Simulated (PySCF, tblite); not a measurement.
# C6H17BN2: geometry, infrared bands, NMR shifts, electronic excitations and core binding energies, part 2 of 3

tblite 0.8.0 and PySCF 2.14.0. Atoms count from 0.

**5. NMR shieldings: PBE0/pcSseg-1**

What the job is given:

```
{"job": {"kind": "nmr", "xc": "PBE0", "basis": "pcSseg-1"}, "charge": 0, "multiplicity": 1}
C     -1.179505    -0.799563    -1.166505
N     -0.895792    -0.145348     0.120317
C     -1.581293    -0.861954     1.200023
B     -1.390994     1.435429     0.058229
C     -0.152640     2.101610    -0.760782
C      1.031851     1.131707    -0.568980
C      0.570303     0.021122     0.377291
C      1.392072    -1.258393     0.312808
N      2.715394    -0.999421     0.841570
H     -0.691869    -0.247113    -1.977949
H     -0.832694    -1.843988    -1.171186
H     -2.262382    -0.770651    -1.336525
H     -1.337935    -0.383879     2.156137
H     -2.664461    -0.786556     1.038150
H     -1.291345    -1.924309     1.226251
H     -2.501894     1.439301    -0.462826
H     -1.429659     1.779891     1.237547
H     -0.359006     2.238083    -1.835009
H      0.086905     3.101069    -0.368602
H      1.925353     1.614889    -0.144186
H      1.355704     0.684891    -1.526759
H      0.627223     0.398153     1.409720
H      1.386215    -1.647017    -0.728348
H      0.921756    -2.033959     0.940720
H      3.223494    -0.364788     0.228870
H      3.259208    -1.857522     0.880875
```

With the program's defaults for keys left out, this is: GIAO PBE0/pcSseg-1 NMR shielding, non-relativistic, gas phase.

The program printed:

```text
coarse grid: 20272 points
cycle   1  E = -372.5762224126  dE =  8.933e-01  |g| = 5.757e-01  |ddm| = 4.299e+00
cycle   2  E = -372.5533251967  dE =  2.290e-02  |g| = 6.844e-01  |ddm| = 1.328e+00
cycle   3  E = -372.6657158765  dE = -1.124e-01  |g| = 6.676e-02  |ddm| = 7.020e-01
cycle   4  E = -372.6664783921  dE = -7.625e-04  |g| = 3.306e-02  |ddm| = 9.130e-02
cycle   5  E = -372.6667313430  dE = -2.530e-04  |g| = 8.496e-03  |ddm| = 3.840e-02
cycle   6  E = -372.6667456657  dE = -1.432e-05  |g| = 3.011e-03  |ddm| = 9.573e-03
cycle   7  E = -372.6667475727  dE = -1.907e-06  |g| = 3.407e-04  |ddm| = 2.246e-03
final grid: 191768 points
cycle   8  E = -372.7181906229  dE = -1.079e-04  |g| = 1.133e-02  |ddm| = 5.800e-02
cycle   9  E = -372.7181791061  dE =  1.152e-05  |g| = 1.330e-02  |ddm| = 2.362e-02
cycle  10  E = -372.7182240193  dE = -4.491e-05  |g| = 9.907e-04  |ddm| = 1.287e-02
cycle  11  E = -372.7182242107  dE = -1.914e-07  |g| = 3.898e-04  |ddm| = 1.190e-03
cycle  12  E = -372.7182242410  dE = -3.030e-08  |g| = 8.708e-05  |ddm| = 2.927e-04
cycle  13  E = -372.7182242422  dE = -1.223e-09  |g| = 4.102e-05  |ddm| = 1.022e-04
cycle  14  E = -372.7182242426  dE = -3.746e-10  |g| = 3.696e-06  |ddm| = 3.967e-05
converged SCF energy = -372.7182242426

GIAO shielding tensors (ppm)
atom      isotropic    diamagn.    paramagn.     s11        s22        s33       span
  0 C      143.181     249.693    -106.512    116.973    131.524    181.045     64.072
  1 N      192.809     322.973    -130.163    171.837    187.521    219.070     47.234
  2 C      135.357     247.602    -112.244     99.638    123.310    183.125     83.487
  3 B      104.707     188.263     -83.556     78.224     97.213    138.685     60.461
  4 C      177.135     249.520     -72.384    162.011    173.630    195.765     33.753
  5 C      154.028     249.864     -95.836    124.058    158.352    179.674     55.616
  6 C      112.431     252.188    -139.756     81.231    101.579    154.484     73.252
  7 C      140.925     247.472    -106.546    128.626    139.049    155.100     26.475
  8 N      235.804     311.380     -75.575    199.507    244.139    263.767     64.261
  9 H       28.850      32.243      -3.393     24.132     27.760     34.659     10.526
 10 H       29.737      32.069      -2.332     24.565     28.568     36.076     11.511
 11 H       29.101      30.884      -1.784     24.949     26.670     35.684     10.735
 12 H       28.928      30.714      -1.786     25.105     26.158     35.521     10.416
 13 H       28.455      29.710      -1.255     24.193     25.932     35.240     11.048
 14 H       29.075      31.078      -2.003     24.620     27.260     35.345     10.725
 15 H       28.834      31.534      -2.700     25.188     27.862     33.453      8.265
 16 H       28.837      31.843      -3.006     24.381     28.634     33.497      9.116
 17 H       30.574      30.927      -0.353     26.594     27.249     37.878     11.284
 18 H       30.370      30.419      -0.048     25.923     27.002     38.186     12.263
 19 H       29.112      31.870      -2.758     23.280     29.288     34.768     11.488
 20 H       30.154      33.325      -3.171     25.737     29.277     35.449      9.712
 21 H       28.595      35.007      -6.412     25.624     28.169     31.992      6.367
 22 H       28.848      32.983      -4.135     23.123     30.658     32.764      9.641
 23 H       28.612      32.128      -3.516     23.072     30.660     32.102      9.030
 24 H       31.389      31.156       0.233     22.829     31.839     39.498     16.669
 25 H       30.800      28.327       2.474     22.702     27.402     42.296     19.593
```

It took 87 s on 1 thread of Arm Neoverse V1, shared host; peak memory 1.1 GiB.

The references, computed at this level on geometries of the same kind, shield at (ppm): 1H TMS 31.27, 13C TMS 184.4, 15N NH3 265.7, 11B BF3·OEt2 100.7. Their shielding less the atom's gives the shift. The references are single molecules in the gas phase, so shifts against H2O, NH3, PH3, H3PO4 or CFCl3 are not on the usual liquid scales and can be off by tens of ppm. Atoms listed in one row are averaged.

```tsv
atoms	environment	σ (ppm)	δ (ppm)	δ scaled to CDCl3
C6	sp3 CH bonded to N	112.4	72.0	69.4
C2	methyl carbon bonded to N	135.4	49.1	47.1
C7	sp3 CH2 bonded to N	140.9	43.5	41.7
C0	methyl carbon bonded to N	143.2	41.2	39.5
C5	sp3 CH2 in a ring	154.0	30.4	29.0
C4	sp3 CH2 bonded to B	177.1	7.3	6.6
H21	hydrogen on an sp3 CH bonded to N	28.60	2.67	2.75
H23	hydrogen on an sp3 CH2 bonded to N	28.61	2.66	2.73
H12, H13, H14	hydrogen on a methyl carbon bonded to N	28.82	2.45	2.54
H15	hydrogen on a boron bonded to C, N, in a 5-membered ring	28.83	2.43	–
H16	hydrogen on a boron bonded to C, N, in a 5-membered ring	28.84	2.43	–
H22	hydrogen on an sp3 CH2 bonded to N	28.85	2.42	2.51
H19	hydrogen on an sp3 CH2 in a ring	29.11	2.15	2.26
H9, H10, H11	hydrogen on a methyl carbon bonded to N	29.23	2.04	2.15
H20	hydrogen on an sp3 CH2 in a ring	30.15	1.11	1.27
H18	hydrogen on an sp3 CH2 bonded to B	30.37	0.90	1.07
H17	hydrogen on an sp3 CH2 bonded to B	30.57	0.69	0.87
H24, H25	hydrogen on an amine nitrogen	31.09	0.17	–
N1	donor nitrogen of a Lewis adduct	192.8	72.9	–
N8	amine nitrogen	235.8	29.9	–
B3	boron bonded to C, N, 2 H, in a 5-membered ring	104.7	-4.0	–
```

The scaled column applies a straight-line fit of computed shieldings to shifts measured in CDCl3 (root-mean-square error 0.21 ppm for H, 2.0 ppm for C).

Charges from the same density, by scheme (e):

```tsv
atoms	Mulliken	IAO	Hirshfeld	ESP fit
C0	-0.09	-0.30	-0.05	-0.47
N1	-0.68	-0.02	0.04	0.09
C2	-0.07	-0.30	-0.05	-0.42
B3	0.11	-0.21	-0.04	0.07
C4	-0.40	-0.39	-0.15	-0.24
C5	-0.18	-0.26	-0.07	-0.28
C6	-0.14	-0.01	0.03	0.40
C7	0.00	-0.14	-0.03	0.02
N8	-0.44	-0.57	-0.23	-0.97
```

Mayer bond orders: C0–N1 0.90, N1–C2 0.92, N1–B3 0.57, B3–C4 0.92, C4–C5 1.02, C5–C6 1.01, C6–C7 1.01, C7–N8 1.05, C6–N1 0.84.

Ring of atoms N1, B3, C4, C5, C6: NICS(0) -5.8, NICS(1) -3.6, NICS(1)zz -3.8 ppm (means of both faces). The ring holds saturated atoms, so no π current runs round it: these values come from its σ bonds, any local π bonds and neighbouring rings, and say nothing of aromaticity.

Orbitals, density, ELF and potential are computed afterwards from the orbital file.

Frontier orbitals at PBE0/pcSseg-1, with the share of their density that lies nearest to each atom:

```tsv
orbital	energy (eV)	lies on
HOMO	-7.16	N8 24 %; H16 23 %; H15 14 %
LUMO	1.06	H22, H23, H25 about 10 % each; H10, H14 about 8 % each; H11, H20, H24 about 5 % each
```

ELF in a plane through or near 10 of the atoms.

Ten even steps from ' ' (0.00) to '@' (1.00):
```
                                                        
                                                        
                                                        
                              ::==::                    
                  ..##%%++....**##++..                  
                  ::@@@@%%==--**##**..                  
            ++--    @@@@%%==%%::**==--                  
          ==@@@@##  --++::--%%**##@@++--====::          
          ::@@@@%%..  ++@@@@::::**--==@@@@@@%%..        
        ::==**##**==++**::::==++##::##@@@@@@@@--        
      ++@@@@@@**%%##==@@++**%%==%%##==@@@@@@%%..        
      ++@@@@%%====++==**----**==**--    --++..          
        ==##::  ==@@@@%%    ==##++==--..                
                %%@@@@**  ++%%**++@@@@@@::              
                ==@@##  ..@@@@@@++%%@@@@==              
                  ..    --@@@@@@::--%%**                
                          **%%==                        
                                                        
                                                        
                                                        
```
The map spans 12.8 Å across and 10.7 Å up, centred on the molecule. Atoms in the plane (x, y in Å): N1 (0.7, -0.5), C4 (1.1, 2.0), C5 (-0.4, 1.6), C6 (-0.6, 0.1), C7 (-1.8, -0.6), H14 (0.2, -2.6), H15 (2.9, 0.3), H23 (-1.8, -1.6), H24 (-3.1, 1.0), H25 (-3.8, -0.5).

log10 of the density (e/Å³) in the same plane.

Ten even steps from '0' (-4.0) to '9' (1.5):
```
0000000000000000000000000000
0000000000000001110000000000
0000000000111122322100000000
0000000001233344443210000000
0000000123455456664321000000
0000001224566667765421000000
0000123444677777975432110000
0001245654567877776554321000
0002356765567766676665321000
0013457876678766667776431000
0023567777777778766665321000
0013566667776678765444220000
0012344457765567765432110000
0000122356655567766532100000
0000001234444676665432000000
0000000123334565544321000000
0000000001123344332210000000
0000000000001222211000000000
0000000000000000000000000000
0000000000000000000000000000
```
The map spans 12.8 Å across and 10.7 Å up, centred on the molecule. Atoms in the plane (x, y in Å): N1 (0.7, -0.5), C4 (1.1, 2.0), C5 (-0.4, 1.6), C6 (-0.6, 0.1), C7 (-1.8, -0.6), H14 (0.2, -2.6), H15 (2.9, 0.3), H23 (-1.8, -1.6), H24 (-3.1, 1.0), H25 (-3.8, -0.5).

On the surface of density 0.002 e/bohr³ the electrostatic potential runs from -1.57 V near N8 to 1.46 V near H25.

**6. TDDFT and polarisability: CAM-B3LYP/def2-SVPD**

Same as in step 5 but for these lines:

```diff
@@ -1,2 +1,2 @@
-{"job": {"kind": "nmr", "xc": "PBE0", "basis": "pcSseg-1"}, "charge": 0, "multiplicity": 1}
+{"job": {"kind": "uv", "xc": "CAM-B3LYP", "basis": "def2-SVPD", "ip": true}, "charge": 0, "multiplicity": 1}
 C     -1.179505    -0.799563    -1.166505
```

With the program's defaults for keys left out, this is: TDDFT CAM-B3LYP/def2-SVPD, vertical, gas phase, core orbitals frozen in the response.

The program printed:

```text
coarse grid: 20272 points
cycle   1  E = -372.6211466312  dE =  1.128e+00  |g| = 5.011e-01  |ddm| = 1.115e+01
cycle   2  E = -372.6407724629  dE = -1.963e-02  |g| = 4.740e-01  |ddm| = 3.388e+00
cycle   3  E = -372.6920284091  dE = -5.126e-02  |g| = 6.147e-02  |ddm| = 1.632e+00
cycle   4  E = -372.6927159411  dE = -6.875e-04  |g| = 3.013e-02  |ddm| = 3.062e-01
cycle   5  E = -372.6929315629  dE = -2.156e-04  |g| = 6.984e-03  |ddm| = 8.987e-02
cycle   6  E = -372.6929425299  dE = -1.097e-05  |g| = 2.009e-03  |ddm| = 2.953e-02
cycle   7  E = -372.6929434461  dE = -9.162e-07  |g| = 4.304e-04  |ddm| = 1.190e-02
final grid: 191768 points
cycle   8  E = -372.7620486118  dE = -8.620e-05  |g| = 4.816e-03  |ddm| = 3.867e-01
cycle   9  E = -372.7620502960  dE = -1.684e-06  |g| = 4.304e-03  |ddm| = 4.584e-02
cycle  10  E = -372.7620548410  dE = -4.545e-06  |g| = 3.774e-04  |ddm| = 1.339e-02
cycle  11  E = -372.7620548689  dE = -2.792e-08  |g| = 2.388e-04  |ddm| = 3.603e-03
cycle  12  E = -372.7620548817  dE = -1.280e-08  |g| = 3.001e-05  |ddm| = 8.418e-04
cycle  13  E = -372.7620548820  dE = -2.447e-10  |g| = 8.681e-06  |ddm| = 2.336e-04
converged SCF energy = -372.7620548820

Static polarisability (au): isotropic 102.344, principal 93.330 102.927 110.774

Singlet excitations
state   eV       nm        f      main configurations
  1   6.4557    192.1   0.00974   H-1->L 0.39, H-1->L+1 0.20, H-2->L 0.18
  2   7.3040    169.7   0.02396   H->L 0.47, H->L+1 0.20, H->L+2 0.12
  3   7.4350    166.8   0.02141   H-2->L 0.35, H-2->L+2 0.21, H-1->L 0.18
  4   7.5113    165.1   0.00958   H-1->L+2 0.17, H-1->L+1 0.15
  5   7.8567    157.8   0.01321   H->L+2 0.25, H-1->L+1 0.10, H-1->L 0.10
  6   7.8703    157.5   0.01238   H->L+2 0.33, H-1->L+2 0.15
  7   7.9087    156.8   0.00831   H->L+3 0.30, H->L 0.25, H->L+1 0.08
  8   7.9826    155.3   0.04013   H-1->L+3 0.43, H-2->L+3 0.10, H-1->L+1 0.10
  9   8.0010    155.0   0.03193   H-2->L+2 0.33, H-2->L 0.16, H-1->L 0.08
 10   8.0597    153.8   0.00545   H-2->L+3 0.29, H-2->L+1 0.24

Triplet excitations (Tamm-Dancoff, eV): 6.1558 7.1303 7.2803 7.3443
```

Wall time 15 min (1 thread of Arm Neoverse V1, shared host); peak memory 1.8 GiB.

Frontier orbitals and where they lie:

```tsv
orbital	eV	atoms
HOMO−3	-10.12	N1 29 %, B3 19 %, H15 8 %
HOMO−2	-8.82	B3 20 %, C4 20 %, N8 18 %
HOMO−1	-8.80	N8 40 %, C4 11 %, B3 11 %
HOMO	-8.64	B3 31 %, H16 22 %, C4 12 %
LUMO	1.01	C7 14 %, H22 9 %, H25 8 %
LUMO+1	1.50	H24 11 %, H25 11 %, B3 9 %
LUMO+2	1.68	H23 9 %, B3 8 %, H9 8 %
```

With each of the 10 states as a Gaussian band of 0.4 eV half-width at 1/e, the curve within the window shown has maxima at 190 nm (ε 410), 157 nm (ε 4,800) L/(mol cm). Beyond the last state computed it falls off for lack of states. The curve at chosen wavelengths:

nm, ε (L/mol/cm) and a bar:
```
      148       1698 ##########
      151       3228 ####################
      153       4136 ##########################
      156       4790 ##############################
      158       4702 #############################
      161       4118 ##########################
      163       3663 #######################
      166       3054 ###################
      168       2673 #################
      171       2071 #############
      173       1657 ##########
      176       1094 #######
      178        803 #####
      181        527 ###
      183        439 ##
      186        401 ##
      188        405 ##
      191        410 ##
      193        398 ##
      196        351 ##
      198        305 ##
      201        228 #
      203        178 #
      206        114 
      208         81 
      211         45
```

Leading natural transition orbitals of singlet state 8: the hole lies on N8 58 %; H22 10 %; H24, H25 about 7 % each; the particle on H21 21 %; H12, H22 about 12 % each; H23 8 %.

Leading natural transition orbitals of singlet state 1: the hole lies on N8 64 %; H22 10 %; H24, H25 about 8 % each; the particle on H25 35 %; H24 19 %; H22, H23 about 11 % each.

Ground-state properties from the same run:

```tsv
property	computed
dipole moment (D)	5.05
polarisability (Å³)	15.17
HOMO–LUMO gap (eV)	9.65
−ε(HOMO) (eV)	8.64
```

**7. Nuclear shieldings: WP04/pcSseg-1**

Same as in step 6 but for these lines:

```diff
@@ -1,2 +1,2 @@
-{"job": {"kind": "uv", "xc": "CAM-B3LYP", "basis": "def2-SVPD", "ip": true}, "charge": 0, "multiplicity": 1}
+{"job": {"kind": "nmr", "xc": "WP04", "basis": "pcSseg-1", "pop": false}, "charge": 0, "multiplicity": 1}
 C     -1.179505    -0.799563    -1.166505
```

Level: GIAO WP04/pcSseg-1 NMR shielding, non-relativistic, gas phase.

The program printed:

```text
coarse grid: 20272 points
cycle   1  E = -382.5195311701  dE =  6.438e-01  |g| = 8.422e-01  |ddm| = 4.425e+00
cycle   2  E = -382.3956280705  dE =  1.239e-01  |g| = 1.102e+00  |ddm| = 1.880e+00
cycle   3  E = -382.7023444338  dE = -3.067e-01  |g| = 9.633e-02  |ddm| = 1.156e+00
cycle   4  E = -382.7040831410  dE = -1.739e-03  |g| = 4.107e-02  |ddm| = 1.141e-01
cycle   5  E = -382.7044555174  dE = -3.724e-04  |g| = 8.795e-03  |ddm| = 3.531e-02
cycle   6  E = -382.7044710988  dE = -1.558e-05  |g| = 2.315e-03  |ddm| = 7.947e-03
cycle   7  E = -382.7044723079  dE = -1.209e-06  |g| = 6.958e-04  |ddm| = 2.470e-03
final grid: 191768 points
cycle   8  E = -382.7804798044  dE = -1.752e-04  |g| = 1.178e-02  |ddm| = 7.314e-02
cycle   9  E = -382.7804553978  dE =  2.441e-05  |g| = 1.535e-02  |ddm| = 2.414e-02
cycle  10  E = -382.7805153805  dE = -5.998e-05  |g| = 1.145e-03  |ddm| = 1.413e-02
cycle  11  E = -382.7805156135  dE = -2.330e-07  |g| = 5.559e-04  |ddm| = 1.359e-03
cycle  12  E = -382.7805156740  dE = -6.049e-08  |g| = 1.193e-04  |ddm| = 3.715e-04
cycle  13  E = -382.7805156761  dE = -2.133e-09  |g| = 5.887e-05  |ddm| = 1.239e-04
cycle  14  E = -382.7805156769  dE = -7.688e-10  |g| = 5.108e-06  |ddm| = 5.099e-05
converged SCF energy = -382.7805156769

GIAO shielding tensors (ppm)
atom      isotropic    diamagn.    paramagn.     s11        s22        s33       span
  0 C      129.807     251.351    -121.544    104.979    117.211    167.231     62.252
  1 N      173.574     327.954    -154.380    153.672    167.900    199.150     45.478
  2 C      123.285     248.861    -125.576     90.366    110.555    168.933     78.567
  3 B       97.270     189.798     -92.528     72.745     91.492    127.572     54.828
  4 C      161.699     251.888     -90.189    147.121    158.361    179.615     32.494
  5 C      139.924     252.989    -113.064    111.187    143.689    164.897     53.710
  6 C       98.398     255.189    -156.791     65.835     89.596    139.762     73.927
  7 C      126.799     250.168    -123.369    113.748    124.454    142.195     28.447
  8 N      218.561     313.555     -94.994    183.929    227.946    243.809     59.880
  9 H       29.188      34.211      -5.023     24.857     28.255     34.452      9.596
 10 H       29.972      33.416      -3.444     25.305     28.832     35.779     10.475
 11 H       29.412      31.344      -1.932     25.634     27.065     35.537      9.903
 12 H       29.223      31.829      -2.606     25.741     26.662     35.266      9.525
 13 H       28.889      29.945      -1.056     24.934     26.504     35.229     10.295
 14 H       29.431      32.101      -2.670     25.294     27.750     35.249      9.955
 15 H       29.659      32.424      -2.765     26.282     28.753     33.943      7.661
 16 H       29.693      33.318      -3.626     25.546     29.481     34.050      8.504
 17 H       30.983      31.616      -0.633     27.424     28.016     37.509     10.084
 18 H       30.808      30.516       0.292     26.791     27.813     37.819     11.028
 19 H       29.616      32.585      -2.969     24.311     29.802     34.734     10.423
 20 H       30.471      34.960      -4.489     26.468     29.767     35.179      8.711
 21 H       28.864      36.817      -7.953     26.211     28.520     31.860      5.649
 22 H       29.126      34.535      -5.409     23.893     30.806     32.679      8.786
 23 H       29.058      33.361      -4.303     23.933     30.975     32.265      8.332
 24 H       31.435      31.733      -0.298     23.346     32.025     38.932     15.586
 25 H       30.986      27.999       2.987     23.415     27.917     41.627     18.212
```

Wall time 50 s (1 thread of Arm Neoverse V1, shared host); peak memory 1.1 GiB.

In short: δ C6 74.0, C2 49.2, C7 45.6, C0 42.6, H21 2.70, H23 2.51 ppm.

(Continued in part 3 of 3.)
